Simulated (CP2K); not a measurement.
**Two attempts at C8H16 (SMILES C[C@@H]1CCC[C@@H](C)C1)**

Aim: energy and gradient of C8H16 at AM1.

Program for the calculation: CP2K 2026.2.

3 further runs of the same task are left out: 1 that didn't finish, 2 set aside as unsound or not needed.

### Step 1. The system as given

The species is C8H16 (24 atoms), meant as a singlet with charge 0. SMILES: `C[C@@H]1CCC[C@@H](C)C1`. The coordinates come from a GFN2-xTB relaxation. This is one conformer, not always the lowest.

Some bond lengths: C1–C2 1.528 Å, C2–C3 1.532 Å, C3–C4 1.526 Å, C4–C5 1.525 Å, C5–C6 1.528 Å, C6–C7 1.526 Å, C2–C8 1.532 Å, C6–C8 1.529 Å, C1–H9 1.088 Å, C1–H10 1.086 Å, C1–H11 1.088 Å, C2–H12 1.098 Å, C3–H13 1.093 Å, C3–H14 1.092 Å, C4–H15 1.091 Å, C4–H16 1.092 Å. Some angles: C1–C2–C3 112.1°, C1–C2–C8 112.1°, C3–C2–C8 109.9°, C2–C3–C4 112.3°, C3–C4–C5 110.5°, C4–C5–C6 110.9°, C5–C6–C7 110.9°, C5–C6–C8 109.6°, C7–C6–C8 110.5°, C2–C8–C6 113.1°.

### Step 2. The input as first written

The input, job.inp:

```
&GLOBAL
  PROJECT_NAME job
  RUN_TYPE ENERGY_FORCE
  PRINT_LEVEL MEDIUM
&END GLOBAL

&FORCE_EVAL
  METHOD Quickstep
  &DFT
    &QS
      METHOD AM1
      EPS_DEFAULT 1.0E-10
      &SE
        &COULOMB
          CUTOFF [angstrom] 50
          RC_RANGE [angstrom] 0
        &END COULOMB
        &EXCHANGE
          CUTOFF [angstrom] 50
          RC_RANGE [angstrom] 0
        &END EXCHANGE
      &END SE
    &END QS
    # cluster boundary conditions
    &POISSON
      PERIODIC NONE
      POISSON_SOLVER ANALYTIC
    &END POISSON
    # SCF settings
    &SCF
      SCF_GUESS ATOMIC
      EPS_SCF 1.0E-06
      MAX_SCF 85
      ADDED_MOS 4
      &DIAGONALIZATION
        ALGORITHM STANDARD
      &END DIAGONALIZATION
      &MIXING
        METHOD DIRECT_P_MIXING
        ALPHA 0.4
      &END MIXING
    &END SCF
    # extra output
    &PRINT
      &MOMENTS
        PERIODIC F
        REFERENCE COM
        MAX_MOMENT 1
      &END MOMENTS
      &MO ON
        ENERGIES T
        OCCUPATION_NUMBERS T
        NDIGITS 6
        &EACH
          QS_SCF 0
        &END EACH
        ADD_LAST NUMERIC
      &END MO
      &HIRSHFELD OFF
      &END HIRSHFELD
    &END PRINT
  &END DFT
  &SUBSYS
    # vacuum box
    &CELL
      ABC 19.3 21.1 17.9
      PERIODIC NONE
    &END CELL
    &COORD
      C      0.566578    -4.347542    -0.296630
      C      0.685290    -2.209789     1.639999
      C     -1.949857    -1.364798     2.490338
      C     -3.348141     0.090461     0.431538
      C     -1.799681     2.362819    -0.429894
      C      0.788639     1.533362    -1.406599
      C      2.345528     3.809782    -2.252062
      C      2.180366     0.068540     0.660006
      H     -0.429554    -5.964580     0.491726
      H     -0.406178    -3.767169    -2.007456
      H      2.465204    -4.947511    -0.809351
      H      1.681100    -2.947935     3.302920
      H     -1.750812    -0.143128     4.144056
      H     -3.055668    -3.012431     3.058824
      H     -3.715920    -1.144947    -1.178206
      H     -5.174335     0.723047     1.157495
      H     -2.812744     3.382666    -1.911893
      H     -1.539654     3.655278     1.160349
      H      0.512324     0.297103    -3.042327
      H      4.174877     3.209719    -2.972558
      H      2.662095     5.091489    -0.675634
      H      1.369749     4.841951    -3.738332
      H      4.009696    -0.567806    -0.055463
      H      2.541077     1.351381     2.239155
    &END COORD
    &TOPOLOGY
      &CENTER_COORDINATES
      &END CENTER_COORDINATES
    &END TOPOLOGY
  &END SUBSYS
  # extra output
  &PRINT
    &FORCES ON
    &END FORCES
  &END PRINT
&END FORCE_EVAL
```

On the command line:

```console
$ OMP_NUM_THREADS=1 cp2k.psmp -i job.inp > job.out 2>&1
```

Output:

```text
CP2K| version string:                                       CP2K version 2026.2
[...]
 GLOBAL| Method name                                                        CP2K
[...]
 GLOBAL| Run type                                                   ENERGY_FORCE
[...]
                             - Atoms:                                         24
[...]
                             - Spherical basis functions:                     48
[...]
 Number of electrons:                                                         48
[...]
     1 P_Mix/Diag. 0.40E+00    0.0     0.97922954       -34.1327523860 -3.41E+01
[...]
    40 DIIS/Diag.  0.60E-06    0.0     0.00000066       -41.6836895515 -4.13E-12
  *** SCF run converged in    40 steps ***
  Core-core repulsion energy [eV]:                           3183.39369182946757
  Core Hamiltonian energy [eV]:                             -1661.66537598279706
  Two-electron integral energy [eV]:                        -5311.99838557744260
  Electronic energy [eV]:                                   -4317.66456877151813
  Total energy [eV]:                                        -1134.27087694205079
  Atomic reference energy [eV]:                              1244.30281557186549
  Heat of formation [kcal/mol]:                              2537.39698484690734
[...]
 SE_DIPOLE| Moment [Debye]          1.11370100       0.66253468      -1.46597219
 SE_DIPOLE| Derivative [a.u.]       0.00000000       0.00000000       0.00000000
 ENERGY| Total FORCE_EVAL ( QS ) energy [hartree]            -41.683689551452304
 FORCES| Atomic forces [hartree/bohr]
 FORCES|   Atom     x               y               z               |f|
 FORCES|      1 -5.49893326E-04 -3.28596183E-02 -2.67171184E-02   4.23540000E-02
 FORCES|      2  3.50117187E-02 -5.45808991E-02  3.57908910E-02   7.40667461E-02
 FORCES|      3 -3.19593005E-02 -1.46592205E-02  8.15347496E-02   8.87930460E-02
 FORCES|      4 -7.91784558E-02 -2.29879565E-02 -3.34528569E-02   8.89762195E-02
 FORCES|      5 -2.54415397E-02  8.45879124E-02  4.76593155E-03   8.84596008E-02
 FORCES|      6  8.25762092E-03 -1.95047744E-02 -7.17566781E-02   7.48174136E-02
 FORCES|      7  2.22138643E-02  3.19373175E-02 -1.35622937E-02   4.11993182E-02
 FORCES|      8  7.94810567E-02  2.50549282E-02  3.19404414E-02   8.92478549E-02
 FORCES|      9  3.78850653E-02  6.17106043E-02 -2.99223360E-02   7.83506416E-02
 FORCES|     10  3.73927886E-02 -2.19318129E-02  6.60388594E-02   7.89959240E-02
 FORCES|     11 -7.22647699E-02  2.30140947E-02  1.95951794E-02   7.83314533E-02
 FORCES|     12 -3.89588335E-02  2.72863740E-02 -6.61132511E-02   8.14450667E-02
 FORCES|     13 -9.95214615E-03 -5.09669032E-02 -6.41485130E-02   8.25330367E-02
[...]
```

It took 0.57 s on 1 thread of Arm Neoverse N1, shared host; peak memory 0.14 GiB.

### Step 3. Diagnosis

The program ended normally, but the settings are unsound, so its numbers aren't properties of the molecule.

The fault: numbers in bohr are read as ångström, which stretches the molecule by 1.89. As the program read them, the closest atoms are 2.05 Å apart, against 1.09 Å in the sound input.

### Step 4. The mended input

The input, molecule.xyz:

```xyz
24

C      0.299820    -2.300620    -0.156970
C      0.362640    -1.169370     0.867850
C     -1.031820    -0.722220     1.317830
C     -1.771760     0.047870     0.228360
C     -0.952350     1.250350    -0.227490
C      0.417330     0.811420    -0.744340
C      1.241200     2.016050    -1.191740
C      1.153800     0.036270     0.349260
H     -0.227310    -3.156320     0.260210
H     -0.214940    -1.993500    -1.062300
H      1.304530    -2.618110    -0.428290
H      0.889600    -1.559980     1.747830
H     -0.926490    -0.075740     2.192940
H     -1.616990    -1.594110     1.618660
H     -1.966380    -0.605880    -0.623480
H     -2.738140     0.382620     0.612520
H     -1.488440     1.790030    -1.011730
H     -0.814750     1.934290     0.614030
H      0.271110     0.157220    -1.609930
H      2.209250     1.698510    -1.573010
H      1.408720     2.694300    -0.357530
H      0.724840     2.562250    -1.978240
H      2.121840    -0.300470    -0.029350
H      1.344680     0.715120     1.184910
```

The input, gas.inp:

```
&GLOBAL
  PROJECT gas
  RUN_TYPE ENERGY_FORCE
  PRINT_LEVEL MEDIUM
&END

&FORCE_EVAL
  METHOD Quickstep
  &DFT
    CHARGE 0
    MULTIPLICITY 1
    # Quickstep
    &QS
      METHOD AM1
      EPS_DEFAULT 1.0E-10
      &SE
        &COULOMB
          CUTOFF [angstrom] 50
          RC_RANGE [angstrom] 0
        &END
        &EXCHANGE
          CUTOFF [angstrom] 50
          RC_RANGE [angstrom] 0
        &END
      &END
    &END
    &POISSON
      PERIODIC NONE
      POISSON_SOLVER ANALYTIC
    &END
    # SCF settings
    &SCF
      SCF_GUESS ATOMIC
      EPS_SCF 1.0E-06
      MAX_SCF 100
      ADDED_MOS 4
      &DIAGONALIZATION
        ALGORITHM STANDARD
      &END
      &MIXING
        METHOD DIRECT_P_MIXING
        ALPHA 0.4
      &END
    &END
    # extra output
    &PRINT
      &MOMENTS
        PERIODIC F
        REFERENCE COM
        MAX_MOMENT 1
      &END
      &MO ON
        ENERGIES T
        OCCUPATION_NUMBERS T
        NDIGITS 6
        &EACH
          QS_SCF 0
        &END
        ADD_LAST NUMERIC
      &END
      &HIRSHFELD OFF
      &END
    &END
  &END
  &SUBSYS
    # vacuum box
    &CELL
      ABC [angstrom] 14.9 15.9 14.2
      PERIODIC NONE
    &END
    &TOPOLOGY
      COORD_FILE_NAME molecule.xyz
      COORD_FILE_FORMAT XYZ
      &CENTER_COORDINATES
      &END
    &END
  &END
  # extra output
  &PRINT
    &FORCES ON
    &END
  &END
&END
```

On the command line:

```console
$ OMP_NUM_THREADS=1 cp2k.psmp -i gas.inp > gas.out 2>&1
```

Output:

```text
CP2K| version string:                                       CP2K version 2026.2
[...]
 GLOBAL| Method name                                                        CP2K
[...]
 GLOBAL| Run type                                                   ENERGY_FORCE
[...]
                             - Atoms:                                         24
[...]
                             - Spherical basis functions:                     48
[...]
 Number of electrons:                                                         48
[...]
     1 P_Mix/Diag. 0.40E+00    0.0     0.79618233       -30.3711343028 -3.04E+01
[...]
    14 DIIS/Diag.  0.26E-06    0.0     0.00000079       -45.7934676948 -4.60E-11
  *** SCF run converged in    14 steps ***
  Core-core repulsion energy [eV]:                           5575.03744278260365
  Core Hamiltonian energy [eV]:                             -1875.78945491485183
  Two-electron integral energy [eV]:                        -9890.70323086576718
  Electronic energy [eV]:                                   -6821.14107034773588
  Total energy [eV]:                                        -1246.10362756513200
  Atomic reference energy [eV]:                              1244.30281557186549
  Heat of formation [kcal/mol]:                               -41.52771439721416
[...]
 SE_DIPOLE| Moment [Debye]         -0.01150849      -0.00392601      -0.00291090
 SE_DIPOLE| Derivative [a.u.]       0.00000000       0.00000000       0.00000000
 ENERGY| Total FORCE_EVAL ( QS ) energy [hartree]            -45.793467694768395
 FORCES| Atomic forces [hartree/bohr]
 FORCES|   Atom     x               y               z               |f|
 FORCES|      1  1.03623449E-03  1.97888016E-02  1.78327939E-02   2.66585631E-02
 FORCES|      2 -1.17801954E-02  8.61551793E-03 -2.03943388E-02   2.50784610E-02
 FORCES|      3  9.99948594E-03  3.55496337E-03 -2.48882718E-02   2.70564883E-02
 FORCES|      4  2.48864603E-02  5.74664277E-03  9.17153580E-03   2.71381075E-02
 FORCES|      5  7.50653470E-03 -2.16594405E-02 -2.50412447E-04   2.29247058E-02
 FORCES|      6  3.03874405E-03  1.16036728E-02  1.57380960E-02   1.97880482E-02
 FORCES|      7 -1.37393800E-02 -1.86994072E-02  9.50308509E-03   2.50748284E-02
 FORCES|      8 -2.12090494E-02 -7.63524215E-03 -9.20086887E-03   2.43470057E-02
 FORCES|      9 -1.06955380E-02 -1.57675466E-02  9.49480081E-03   2.12875856E-02
 FORCES|     10 -1.09127465E-02  8.46523002E-03 -1.76430143E-02   2.24058945E-02
 FORCES|     11  2.03165755E-02 -4.91238955E-03 -4.40875167E-03   2.13619265E-02
 FORCES|     12  9.22988839E-03 -6.26976964E-03  1.56322576E-02   1.92059451E-02
 FORCES|     13  2.64810570E-03  1.18646989E-02  1.57953786E-02   1.99318220E-02
[...]
```

Wall time 0.49 s (1 thread of Arm Neoverse N1, shared host); peak memory 0.14 GiB.

### Step 5. What came out

Level: AM1.

| quantity | value |
| --- | --- |
| total energy | -45.79347 Eh |
| dipole moment | 0.01 D |
| HOMO energy | -10.78 eV |
| LUMO energy | 3.72 eV |
| HOMO–LUMO gap | 14.50 eV |
| heat of formation at this unrelaxed shape | -41.5 kcal/mol |
| largest force on an atom | 1.395 eV/Å |

In words: The first attempt's energy was +111.833 eV off this one. The largest force is 1.40 eV/Å: the shape isn't a stationary point for this species at this level.
